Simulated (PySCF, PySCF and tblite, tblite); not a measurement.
# C6H5NO2: a path driven as rotation about a bond, and NMR exchange

How fast is rotation about a bond in C6H5NO2 (`C#C/C=N/C(=C)OC=O`), and when do the exchanging lines merge?

Computed with tblite 0.8.0 (tight binding) and PySCF 2.14.0 (DFT, with response routines of our own); each step states its level. Atoms count from 0 throughout.

### Step 1. The starting structure

14 atoms, charge 0, multiplicity 1; geometry from: force field or distance geometry start.

Bonds of the start (Å): C0–C1 1.21, C0–H9 1.05, C1–C2 1.42, C2–H10 1.11, C2–N3 1.27, C4–C5 1.34, C4–O6 1.42, C5–H11 1.09, C5–H12 1.08, C7–H13 1.10, C7–O8 1.22, N3–C4 1.37, O6–C7 1.36.

### Step 2. GFN2-xTB relaxation, start minimum

Job settings and geometry (Å):

```
{"job": {"xc": "GFN2-xTB", "basis": "xTB", "kind": "relax"}, "charge": 0, "multiplicity": 1}
C      3.896300     0.336900    -0.644500
C      2.685600     0.244700    -0.646700
C      1.268200     0.118800    -0.630300
N      0.799300    -0.187200     0.514200
C     -0.564600    -0.319200     0.611900
C     -1.073400    -1.356200     1.283200
O     -1.363900     0.641700    -0.070200
C     -2.580200     1.013700     0.414800
O     -3.150600     0.654600     1.432500
H      4.945300     0.423500    -0.631100
H      0.693000     0.294600    -1.566800
H     -0.407700    -2.061000     1.780400
H     -2.136200    -1.537700     1.389300
H     -3.011700     1.732300    -0.302800
```

Launch:

```
$ OMP_NUM_THREADS=1 python ens_run.py task.json out
```

This one command runs the whole study; its stages follow in the order run.

Log:

```text
step      E/eV     max force
  0    -716.12988    2.535
  1    -716.19507    2.861
  2    -716.27426    1.893
  3    -716.27498    2.055
  4    -716.30775    0.241
  5    -716.31259    0.208
  6    -716.31923    0.278
  7    -716.32281    0.174
  8    -716.32594    0.181
  9    -716.32946    0.196
 10    -716.33490    0.293
 11    -716.34124    0.278
 12    -716.34700    0.222
 13    -716.35204    0.209
 14    -716.35655    0.203
 15    -716.36087    0.244
 16    -716.36413    0.182
 17    -716.36651    0.123
 18    -716.36839    0.138
 19    -716.37058    0.150
 20    -716.37329    0.152
 21    -716.37704    0.209
 22    -716.38172    0.243
 23    -716.38680    0.221
 24    -716.39054    0.188
 25    -716.39319    0.189
 26    -716.39515    0.207
 27    -716.39817    0.166
 28    -716.40080    0.098
 29    -716.40197    0.094
 30    -716.40336    0.095
 31    -716.40480    0.113
 32    -716.40599    0.098
 33    -716.40677    0.067
 34    -716.40747    0.072
 35    -716.40848    0.097
 36    -716.40961    0.113
 37    -716.41060    0.091
 38    -716.41140    0.096
 39    -716.41212    0.100
 40    -716.41271    0.075
 41    -716.41307    0.060
 42    -716.41330    0.044
 43    -716.41355    0.050
 44    -716.41391    0.080
 45    -716.41444    0.064
 46    -716.41490    0.046
 47    -716.41529    0.050
 48    -716.41583    0.069
 49    -716.41651    0.079
 50    -716.41729    0.076
 51    -716.41803    0.082
 52    -716.41867    0.085
 53    -716.41914    0.092
 54    -716.41955    0.052
 55    -716.41984    0.034
 56    -716.42006    0.039
 57    -716.42032    0.049
 58    -716.42059    0.049
 59    -716.42080    0.046
 60    -716.42096    0.034
 61    -716.42111    0.040
 62    -716.42129    0.048
 63    -716.42146    0.035
 64    -716.42156    0.030
 65    -716.42161    0.053
 66    -716.42167    0.029
 67    -716.42173    0.030
 68    -716.42179    0.026
 69    -716.42182    0.020
 70    -716.42185    0.021
 71    -716.42189    0.022
 72    -716.42192    0.015
 73    -716.42194    0.012
 74    -716.42196    0.014
 75    -716.42198    0.018
 76    -716.42201    0.021
 77    -716.42206    0.019
 78    -716.42209    0.013
 79    -716.42211    0.011
 80    -716.42212    0.011
 81    -716.42214    0.017
 82    -716.42219    0.024
 83    -716.42225    0.023
 84    -716.42230    0.015
 85    -716.42233    0.012
 86    -716.42234    0.011
 87    -716.42235    0.009
 88    -716.42236    0.007
 89    -716.42237    0.007
 90    -716.42238    0.008
 91    -716.42239    0.011
 92    -716.42241    0.011
 93    -716.42242    0.009
 94    -716.42243    0.008
 95    -716.42244    0.008
 96    -716.42244    0.009
 97    -716.42245    0.007
 98    -716.42245    0.006
 99    -716.42246    0.006
100    -716.42247    0.006
101    -716.42247    0.005
102    -716.42247    0.005
103    -716.42248    0.006
104    -716.42248    0.006
105    -716.42249    0.009
106    -716.42250    0.011
107    -716.42252    0.010
108    -716.42253    0.009
109    -716.42254    0.008
110    -716.42255    0.008
111    -716.42255    0.007
112    -716.42256    0.009
113    -716.42257    0.009
114    -716.42258    0.009
115    -716.42258    0.011
116    -716.42259    0.009
117    -716.42261    0.008
118    -716.42262    0.013
119    -716.42264    0.022
120    -716.42267    0.026
121    -716.42271    0.023
122    -716.42276    0.020
123    -716.42282    0.022
124    -716.42290    0.023
125    -716.42290    0.112
126    -716.42298    0.033
127    -716.42303    0.019
128    -716.42306    0.032
129    -716.42309    0.058
130    -716.42312    0.031
131    -716.42317    0.023
132    -716.42320    0.013
133    -716.42321    0.062
134    -716.42325    0.027
135    -716.42327    0.012
136    -716.42328    0.059
137    -716.42330    0.017
138    -716.42331    0.010
139    -716.42333    0.038
140    -716.42334    0.017
141    -716.42335    0.014
142    -716.42336    0.018
143    -716.42338    0.021
144    -716.42341    0.019
145    -716.42326    0.176
146    -716.42343    0.046
147    -716.42345    0.006
148    -716.42346    0.020
149    -716.42347    0.034
150    -716.42348    0.014
151    -716.42349    0.011
152    -716.42350    0.013
153    -716.42351    0.006
154    -716.42344    0.110
155    -716.42352    0.007
156    -716.42352    0.006
157    -716.42352    0.061
158    -716.42354    0.004
159    -716.42354    0.004
160    -716.42354    0.017
161    -716.42355    0.011
162    -716.42355    0.003
163    -716.42355    0.005
164    -716.42356    0.019
165    -716.42356    0.005
166    -716.42357    0.005
167    -716.42357    0.012
168    -716.42357    0.006
169    -716.42358    0.006
170    -716.42358    0.004
171    -716.42358    0.012
172    -716.42358    0.004
173    -716.42359    0.003
```

Relaxing gained 0.294 eV and moved the atoms by 0.43 Å on average (rms).

### Step 3. Relaxed scan, rotation

Job settings and geometry (Å):

```
{"job": {"xc": "GFN2-xTB", "basis": "xTB", "coordinate": [["t", [1, 2, 3, 4], 0.5], ["t", [10, 2, 3, 4], 0.5]], "kind": "drive"}, "charge": 0, "multiplicity": 1}
C      3.892771     0.213784    -0.865992
C      2.714429     0.263204    -0.631307
C      1.331920     0.366465    -0.392883
N      0.745354    -0.463653     0.375730
C     -0.589021    -0.427202     0.652132
C     -1.113059    -1.338838     1.473573
O     -1.307756     0.603878     0.012750
C     -2.592362     0.854214     0.196655
O     -3.375043     0.295023     0.902262
H      4.922557     0.159462    -1.062269
H      0.831347     1.192965    -0.909208
H     -0.455113    -2.075935     1.894795
H     -2.154586    -1.363128     1.730121
H     -2.852115     1.719289    -0.442493
```

Log:

```text
point  coordinate     E/eV
  0    -75.800     -716.37390
  1    -61.600     -716.23643
  2    -47.000     -716.02804
  3    -31.200     -715.80886
  4    -15.100     -715.77755
  5      0.100     -715.78315
  6     15.100     -715.77238
  7     30.200     -715.78213
  8     46.600     -715.85748
  9     61.800     -716.05885
 10     76.300     -716.22145
 11     90.500     -716.31179
```

The highest point is number 6, 13.9 kcal/mol above the first.

### Step 4. Nudged elastic band, leg 1

Changed since step 3:

```diff
@@ -1,2 +1,2 @@
-{"job": {"xc": "GFN2-xTB", "basis": "xTB", "coordinate": [["t", [1, 2, 3, 4], 0.5], ["t", [10, 2, 3, 4], 0.5]], "kind": "drive"}, "charge": 0, "multiplicity": 1}
+{"job": {"xc": "GFN2-xTB", "basis": "xTB", "kind": "neb"}, "charge": 0, "multiplicity": 1}
 C      3.892771     0.213784    -0.865992
```

Log:

```text
image   E - E0 / eV
  0       0.0000
  1       0.0497
  2       0.2398
  3       0.6458
  4       0.2386
  5       0.1275
  6       0.0942
```

The run did not converge, so its numbers are no properties of the molecule.

### Step 5. Saddle search, leg 1

Job settings and geometry (Å):

```
{"job": {"xc": "GFN2-xTB", "basis": "xTB", "kind": "saddle"}, "charge": 0, "multiplicity": 1}
C      3.685764    -0.241544    -1.145051
C      2.723826     0.301086    -0.670513
C      1.565661     0.925606    -0.137251
N      0.490929     0.323195     0.040575
C     -0.663103    -0.293311     0.193305
C     -0.895109    -1.331343     1.002958
O     -1.669999     0.266573    -0.624246
C     -2.830877     0.621356    -0.098884
O     -3.170992     0.571505     1.042518
H      4.533208    -0.699352    -1.565960
H      1.683697     1.985140     0.126099
H     -0.092859    -1.751142     1.576242
H     -1.893404    -1.677878     1.181003
H     -3.466740     1.000109    -0.920794
```

Log:

```text
step      E/eV     max force
  0    -715.77755   0.1163
  1    -715.78231   0.0733
  2    -715.78382   0.1505
  3    -715.78345   0.0339
  4    -715.78436   0.0572
  5    -715.78476   0.0523
  6    -715.78482   0.0024
lowest wavenumbers (cm-1): -280.1 24.3 52.9 124.7 160.4 195.1
```

Point group C1; 1 imaginary mode, 280i cm⁻¹, carried by N3. Steps downhill from it reached both ends.

At the saddle the angle C2–N3–C4 (179°) is nearly straight.

### Step 6. Shieldings, start: PBE0/pcSseg-1 in tetrahydrofuran

Job settings and geometry (Å):

```
{"job": {"kind": "nmr", "xc": "PBE0", "basis": "pcSseg-1", "solvent": "tetrahydrofuran", "pop": false}, "charge": 0, "multiplicity": 1}
C      3.892771     0.213784    -0.865992
C      2.714429     0.263204    -0.631307
C      1.331920     0.366465    -0.392883
N      0.745354    -0.463653     0.375730
C     -0.589021    -0.427202     0.652132
C     -1.113059    -1.338838     1.473573
O     -1.307756     0.603878     0.012750
C     -2.592362     0.854214     0.196655
O     -3.375043     0.295023     0.902262
H      4.922557     0.159462    -1.062269
H      0.831347     1.192965    -0.909208
H     -0.455113    -2.075935     1.894795
H     -2.154586    -1.363128     1.730121
H     -2.852115     1.719289    -0.442493
```

Log:

```text
coarse grid: 12856 points
cycle   1  E = -435.9602773394  dE =  1.739e+00  |g| = 8.987e-01  |ddm| = 3.727e+00
cycle   2  E = -435.6808499427  dE =  2.794e-01  |g| = 1.509e+00  |ddm| = 1.472e+00
cycle   3  E = -436.1071757379  dE = -4.263e-01  |g| = 2.425e-01  |ddm| = 9.982e-01
cycle   4  E = -436.1170869526  dE = -9.911e-03  |g| = 7.740e-02  |ddm| = 1.791e-01
cycle   5  E = -436.1180490550  dE = -9.621e-04  |g| = 1.690e-02  |ddm| = 4.776e-02
cycle   6  E = -436.1181073153  dE = -5.826e-05  |g| = 4.801e-03  |ddm| = 1.625e-02
cycle   7  E = -436.1181119192  dE = -4.604e-06  |g| = 1.873e-03  |ddm| = 4.690e-03
final grid: 127520 points
cycle   8  E = -436.1929173661  dE = -2.179e-05  |g| = 1.303e-02  |ddm| = 5.358e-02
cycle   9  E = -436.1928752232  dE =  4.214e-05  |g| = 2.015e-02  |ddm| = 1.839e-02
cycle  10  E = -436.1929474278  dE = -7.220e-05  |g| = 1.569e-03  |ddm| = 1.131e-02
cycle  11  E = -436.1929479543  dE = -5.266e-07  |g| = 5.083e-04  |ddm| = 1.317e-03
cycle  12  E = -436.1929480041  dE = -4.975e-08  |g| = 1.149e-04  |ddm| = 4.023e-04
cycle  13  E = -436.1929480064  dE = -2.323e-09  |g| = 5.792e-05  |ddm| = 1.248e-04
cycle  14  E = -436.1929480072  dE = -7.790e-10  |g| = 1.286e-05  |ddm| = 4.797e-05
converged SCF energy = -436.1929480072

GIAO shielding tensors (ppm)
atom      isotropic    diamagn.    paramagn.     s11        s22        s33       span
  0 C       87.324     256.142    -168.817     32.951     36.461    192.561    159.610
  1 C      100.328     249.093    -148.765      3.874      4.242    292.867    288.993
  2 C       43.202     258.062    -214.860    -48.501     36.434    141.674    190.175
  3 N     -106.972     331.363    -438.336   -421.393   -118.048    218.525    639.918
  4 C       26.981     252.220    -225.239    -75.370     73.323     82.990    158.360
  5 C       67.374     253.936    -186.562    -10.233     59.202    153.154    163.387
  6 O       93.443     406.469    -313.026    -90.061    124.976    245.415    335.476
  7 C       21.865     243.670    -221.805    -82.712     72.472     75.834    158.546
  8 O     -101.636     401.066    -502.702   -405.955   -193.634    294.680    700.635
  9 H       27.973      32.967      -4.993     24.225     24.635     35.060     10.835
 10 H       23.830      30.580      -6.750     19.711     24.444     27.336      7.625
 11 H       25.732      30.037      -4.305     24.050     24.558     28.587      4.537
 12 H       24.746      30.878      -6.132     20.992     24.777     28.469      7.477
 13 H       23.292      25.702      -2.411     18.145     24.119     27.611      9.466
```

Run time: 59 s. Hardware: 1 thread of Intel Xeon at 2.50GHz, shared host; peak memory 0.9 GiB.

This run: HOMO -7.24 eV, LUMO -2.25 eV; dipole 3.01 D.

### Step 7. Shieldings, saddle of leg 1: PBE0/pcSseg-1 in tetrahydrofuran

Job settings and geometry (Å):

```
{"job": {"kind": "nmr", "xc": "PBE0", "basis": "pcSseg-1", "solvent": "tetrahydrofuran", "pop": false}, "charge": 0, "multiplicity": 1}
C      3.748366    -0.257657    -1.023260
C      2.736507     0.276180    -0.654112
C      1.541661     0.921025    -0.244022
N      0.465669     0.318695    -0.064448
C     -0.683975    -0.286109     0.130419
C     -0.877303    -1.339627     0.933923
O     -1.738327     0.300560    -0.614307
C     -2.864636     0.644436    -0.012798
O     -3.144185     0.546171     1.142254
H      4.635380    -0.723012    -1.339707
H      1.627381     2.003623    -0.084923
H     -0.043761    -1.789045     1.438343
H     -1.864600    -1.682398     1.173779
H     -3.538177     1.067155    -0.781141
```

Log:

```text
coarse grid: 12856 points
cycle   1  E = -435.9123349608  dE =  1.840e+00  |g| = 9.232e-01  |ddm| = 3.681e+00
cycle   2  E = -435.6158526804  dE =  2.965e-01  |g| = 1.543e+00  |ddm| = 1.501e+00
cycle   3  E = -436.0678360168  dE = -4.520e-01  |g| = 2.568e-01  |ddm| = 1.012e+00
cycle   4  E = -436.0792992309  dE = -1.146e-02  |g| = 7.765e-02  |ddm| = 1.970e-01
cycle   5  E = -436.0802704842  dE = -9.713e-04  |g| = 1.993e-02  |ddm| = 5.057e-02
cycle   6  E = -436.0803499858  dE = -7.950e-05  |g| = 6.867e-03  |ddm| = 1.930e-02
cycle   7  E = -436.0803603203  dE = -1.033e-05  |g| = 2.702e-03  |ddm| = 6.756e-03
cycle   8  E = -436.0803618098  dE = -1.490e-06  |g| = 7.496e-04  |ddm| = 2.494e-03
final grid: 127520 points
cycle   9  E = -436.1549562161  dE = -2.323e-05  |g| = 1.244e-02  |ddm| = 3.823e-02
cycle  10  E = -436.1549237615  dE =  3.245e-05  |g| = 1.855e-02  |ddm| = 1.817e-02
cycle  11  E = -436.1549837736  dE = -6.001e-05  |g| = 1.659e-03  |ddm| = 1.074e-02
cycle  12  E = -436.1549843212  dE = -5.476e-07  |g| = 5.669e-04  |ddm| = 1.337e-03
cycle  13  E = -436.1549843862  dE = -6.495e-08  |g| = 1.018e-04  |ddm| = 4.696e-04
cycle  14  E = -436.1549843884  dE = -2.272e-09  |g| = 3.965e-05  |ddm| = 1.164e-04
cycle  15  E = -436.1549843888  dE = -3.348e-10  |g| = 1.543e-05  |ddm| = 3.748e-05
converged SCF energy = -436.1549843888

GIAO shielding tensors (ppm)
atom      isotropic    diamagn.    paramagn.     s11        s22        s33       span
  0 C       96.177     255.012    -158.835     41.286     43.123    204.122    162.836
  1 C      103.573     259.067    -155.494      8.308     11.269    291.142    282.834
  2 C       55.739     254.268    -198.529      9.026     21.213    136.976    127.950
  3 N     -166.591     335.167    -501.758   -619.428   -116.868    236.523    855.951
  4 C       44.992     252.289    -207.298    -49.177     81.595    102.557    151.734
  5 C      100.408     254.869    -154.461     51.230     88.059    161.935    110.705
  6 O       64.306     403.397    -339.091    -88.769    118.963    162.724    251.493
  7 C       21.575     242.344    -220.769    -85.996     73.334     77.387    163.383
  8 O      -87.481     401.629    -489.110   -383.403   -181.953    302.912    686.315
  9 H       28.371      32.754      -4.383     24.398     24.796     35.918     11.519
 10 H       23.623      27.791      -4.168     19.101     23.901     27.868      8.767
 11 H       27.189      31.744      -4.555     24.402     27.664     29.502      5.100
 12 H       27.490      30.999      -3.509     24.115     27.614     30.742      6.627
 13 H       23.318      24.428      -1.110     18.922     23.722     27.310      8.389
```

Run time: 60 s. Hardware: 1 thread of Intel Xeon at 2.50GHz, shared host; peak memory 0.88 GiB.

This run: HOMO -6.30 eV, LUMO -2.21 eV; dipole 3.82 D.

### Step 8. Shieldings, end: PBE0/pcSseg-1 in tetrahydrofuran

Job settings and geometry (Å):

```
{"job": {"kind": "nmr", "xc": "PBE0", "basis": "pcSseg-1", "solvent": "tetrahydrofuran", "pop": false}, "charge": 0, "multiplicity": 1}
C      3.022197    -0.818742    -0.540919
C      2.352113     0.123423    -0.209229
C      1.569772     1.245821     0.150634
N      0.313016     1.299048     0.306476
C     -0.545393     0.228634     0.281378
C     -0.361123    -0.949840     0.876108
O     -1.723656     0.588320    -0.377308
C     -2.914640     0.265692     0.104815
O     -3.170821    -0.342543     1.097927
H      3.611563    -1.640133    -0.825536
H      2.112713     2.177981     0.279455
H      0.570024    -1.165408     1.366613
H     -1.141095    -1.684726     0.933964
H     -3.672869     0.672681    -0.587809
```

Log:

```text
coarse grid: 12856 points
cycle   1  E = -435.9511224784  dE =  1.753e+00  |g| = 9.074e-01  |ddm| = 3.677e+00
cycle   2  E = -435.6643539855  dE =  2.868e-01  |g| = 1.525e+00  |ddm| = 1.416e+00
cycle   3  E = -436.0999690586  dE = -4.356e-01  |g| = 2.478e-01  |ddm| = 9.462e-01
cycle   4  E = -436.1104486303  dE = -1.048e-02  |g| = 8.047e-02  |ddm| = 1.933e-01
cycle   5  E = -436.1114986707  dE = -1.050e-03  |g| = 1.802e-02  |ddm| = 4.991e-02
cycle   6  E = -436.1115597456  dE = -6.107e-05  |g| = 7.155e-03  |ddm| = 1.837e-02
cycle   7  E = -436.1115712331  dE = -1.149e-05  |g| = 2.563e-03  |ddm| = 7.393e-03
cycle   8  E = -436.1115725929  dE = -1.360e-06  |g| = 5.661e-04  |ddm| = 2.294e-03
final grid: 127520 points
cycle   9  E = -436.1862242330  dE = -2.643e-05  |g| = 1.211e-02  |ddm| = 3.953e-02
cycle  10  E = -436.1861945927  dE =  2.964e-05  |g| = 1.787e-02  |ddm| = 1.732e-02
cycle  11  E = -436.1862503202  dE = -5.573e-05  |g| = 1.597e-03  |ddm| = 1.018e-02
cycle  12  E = -436.1862508237  dE = -5.035e-07  |g| = 5.416e-04  |ddm| = 1.299e-03
cycle  13  E = -436.1862508792  dE = -5.552e-08  |g| = 1.095e-04  |ddm| = 4.480e-04
cycle  14  E = -436.1862508817  dE = -2.423e-09  |g| = 4.206e-05  |ddm| = 1.131e-04
cycle  15  E = -436.1862508820  dE = -3.749e-10  |g| = 1.392e-05  |ddm| = 3.613e-05
converged SCF energy = -436.1862508820

GIAO shielding tensors (ppm)
atom      isotropic    diamagn.    paramagn.     s11        s22        s33       span
  0 C       83.638     257.150    -173.512     25.918     37.267    187.728    161.810
  1 C      107.635     261.761    -154.126     12.892     16.068    293.944    281.052
  2 C       38.945     250.803    -211.858    -43.302     27.412    132.724    176.026
  3 N     -117.613     332.934    -450.547   -412.358   -156.553    216.073    628.432
  4 C       28.275     252.640    -224.365    -73.838     66.682     91.983    165.821
  5 C       86.797     259.202    -172.404      7.404     84.566    168.422    161.018
  6 O       74.384     402.454    -328.070    -80.674    115.189    188.636    269.310
  7 C       21.165     242.292    -221.128    -86.403     73.452     76.445    162.848
  8 O      -89.601     401.835    -491.436   -397.151   -184.714    313.061    710.213
  9 H       27.860      33.858      -5.998     23.922     24.895     34.762     10.840
 10 H       24.018      26.377      -2.359     20.194     24.426     27.434      7.240
 11 H       26.050      33.305      -7.255     22.872     26.250     29.026      6.154
 12 H       26.246      32.938      -6.692     22.669     26.339     29.729      7.060
 13 H       23.238      24.461      -1.223     18.686     23.689     27.338      8.652
```

Run time: 58 s. Hardware: 1 thread of Intel Xeon at 2.50GHz, shared host; peak memory 0.89 GiB.

Key values: HOMO -7.09 eV, LUMO -2.20 eV; dipole 3.89 D.

(Continued in part 2 of 2.)
